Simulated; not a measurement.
# KIr6: one candidate of a structure search, part 3 of 4

The task: take a trial cell of KIr6 to zero force and stress.

DFT PBE, scalar-relativistic, plane waves, PAW. The steps go on from the part before.

### 4 Coarse relaxation, continued

The end of the coarse run is made exact in the group found at a tolerance of 0.06 Å and reduced to its primitive cell.

input.yaml reads:

```yaml
crystal:
  lattice:
    - [2.6717243736, -3.7275033105, 0.0]
    - [2.6717243736, 3.7275033105, 0.0]
    - [0.0, 0.0, 7.14332702]
  atoms:
    - { symbol: K, position: [0.0, 0.0, 0.0] }
    - { symbol: Ir, position: [0.5, 0.5, 0.1864686215] }
    - { symbol: Ir, position: [0.5, 0.5, 0.8135313785] }
    - { symbol: Ir, position: [0.0, 0.5, 0.6700591382] }
    - { symbol: Ir, position: [0.5, 0.0, 0.3299408618] }
    - { symbol: Ir, position: [0.5, 0.0, 0.6700591382] }
    - { symbol: Ir, position: [0.0, 0.5, 0.3299408618] }
basis:
  ecutwfc: 420
kpoints:
  mp_grid: { grid: [4, 4, 4] }
hamiltonian:
  xc: pbe
scf:
  occupations: { method: gaussian, width: 0.1 }
  lower_state_search: "off"
output:
  forces: true
  stress: true
  eigenvalues: true
relax:
  adjacent_minimum: "off"
  f_tol: 0.04
  max_steps: 70
  cell: { stress_tol: 0.4 }
```

Launch:

```bash
$ dft run input.yaml --threads 1 --pin off --max-ram 2560MiB --backend cpu --events-out ev --progress --plain --runs-dir out
```

Log (excerpt; [...] marks lines left out):

```text
[...]
relax step   2: F+E_penalty+E_count = -73143.34909044 eV  Δ(F+E_penalty+E_count) = -1.509e-8 eV  max|allowed force component| = 1.749e-2 eV/Å  Δτ_max = 0.0000 Å  P = +0.133 GPa  Ω = 142.279 Å³  stress off target by 1.76e-1 GPa  SCF on the basis re-selected at this cell (its energy is not [...]
SCF converged after 3 iterations
Free energy (F): -73143.349090 eV
[...]
E sigma→0 (E₀):  -73143.323158 eV
[...]
    - [2.6717243736, -3.7275033105, 0.0]
    - [2.6717243736, 3.7275033105, 0.0]
    - [0.0, 0.0, 7.14332702]
  atoms:
    - { symbol: K, position: [0.0, 0.0, 0.0] }
    - { symbol: Ir, position: [0.5, 0.5, 0.18646862149999996] }
    - { symbol: Ir, position: [0.5, 0.5, 0.8135313784999999] }
    - { symbol: Ir, position: [0.0, 0.5, 0.6700591382] }
    - { symbol: Ir, position: [0.5, 0.0, 0.32994086179999993] }
    - { symbol: Ir, position: [0.5, 0.0, 0.6700591382] }
    - { symbol: Ir, position: [0.0, 0.5, 0.32994086179999993] }
```

Run time: 11 s. Hardware: 1 thread of INTEL XEON PLATINUM 8581C at 2.30GHz (Emerald Rapids), shared host; peak memory 0.53 GiB.

### 5 Spin check on a coarse mesh

input.yaml reads:

```yaml
crystal:
  lattice:
    - [2.6717243736, -3.7275033105, 0.0]
    - [2.6717243736, 3.7275033105, 0.0]
    - [0.0, 0.0, 7.14332702]
  atoms:
    - { symbol: K, position: [0.0, 0.0, 0.0] }
    - { symbol: Ir, position: [0.5, 0.5, 0.1864686215], spin: 1.0 }
    - { symbol: Ir, position: [0.5, 0.5, 0.8135313785], spin: 1.0 }
    - { symbol: Ir, position: [0.0, 0.5, 0.6700591382], spin: 1.0 }
    - { symbol: Ir, position: [0.5, 0.0, 0.3299408618], spin: 1.0 }
    - { symbol: Ir, position: [0.5, 0.0, 0.6700591382], spin: 1.0 }
    - { symbol: Ir, position: [0.0, 0.5, 0.3299408618], spin: 1.0 }
basis:
  ecutwfc: 420
kpoints:
  mp_grid: { grid: [4, 4, 4] }
hamiltonian:
  xc: pbe
scf:
  occupations: { method: gaussian, width: 0.1 }
  lower_state_search: "off"
output:
  forces: true
  stress: true
  eigenvalues: true
  populations: true
magnetization:
  spin_polarized: true
```

Launch:

```bash
$ dft run input.yaml --threads 1 --pin off --max-ram 2560MiB --backend cpu --events-out ev --progress --plain --runs-dir out
```

Log (excerpt; [...] marks lines left out):

```text
[...]
SCF converged after 18 iterations
Magnetization: -0.0000 μB (55.5000 up, 55.5000 down)
Absolute magnetization: 0.0001 μB (∫|ρ↑−ρ↓|, with the PAW one-centre terms)
Spin contamination: 0.0000 ħ² per cell (⟨S²⟩ above its minimum at these occupations)
[...]
Free energy (F): -73143.349090 eV
[...]
E sigma→0 (E₀):  -73143.323159 eV
Entropy (-TS):   -0.051864 eV (-7.409 meV/atom)
Fermi energy:    14.972502 eV
[...]
        0.000000       0.000000       0.086009
  P = ⅓ Tr σ = 0.1327 GPa (1.327 kbar)
--- Band table (eV; the first three rows and the last of 42) ---
[...]
--- Löwdin populations: 7 sites ---
  site symbol       q [e]    m [muB]
     0      K      8.6177    -0.0000
     1     Ir     16.9238    -0.0000
     2     Ir     16.9238    -0.0000
     3     Ir     16.8919    -0.0000
     4     Ir     16.8919    -0.0000
     5     Ir     16.8919    -0.0000
     6     Ir     16.8919    -0.0000
  spilling = 0.008711 (of n_electrons = 111.000000)
```

It took 23 s on 1 thread of INTEL XEON PLATINUM 8581C at 2.30GHz (Emerald Rapids), shared host; peak memory 0.64 GiB.

Per atom:

```csv
atom,Löwdin electrons
K1,8.62
Ir2,16.92
Ir3,16.92
Ir4,16.89
Ir5,16.89
Ir6,16.89
Ir7,16.89
```

The Löwdin counts miss 0.97 of the 111 electrons, which the atomic orbitals do not span, so they are no charges.

The same cell is solved with trial moments on Ir. The largest site moment that stays is 0.00 μB and the cell's total 0.00 μB. The workflow keeps spin only above 0.25 μB on a site, so the next run goes without spin.

[end of part 3 of 4]
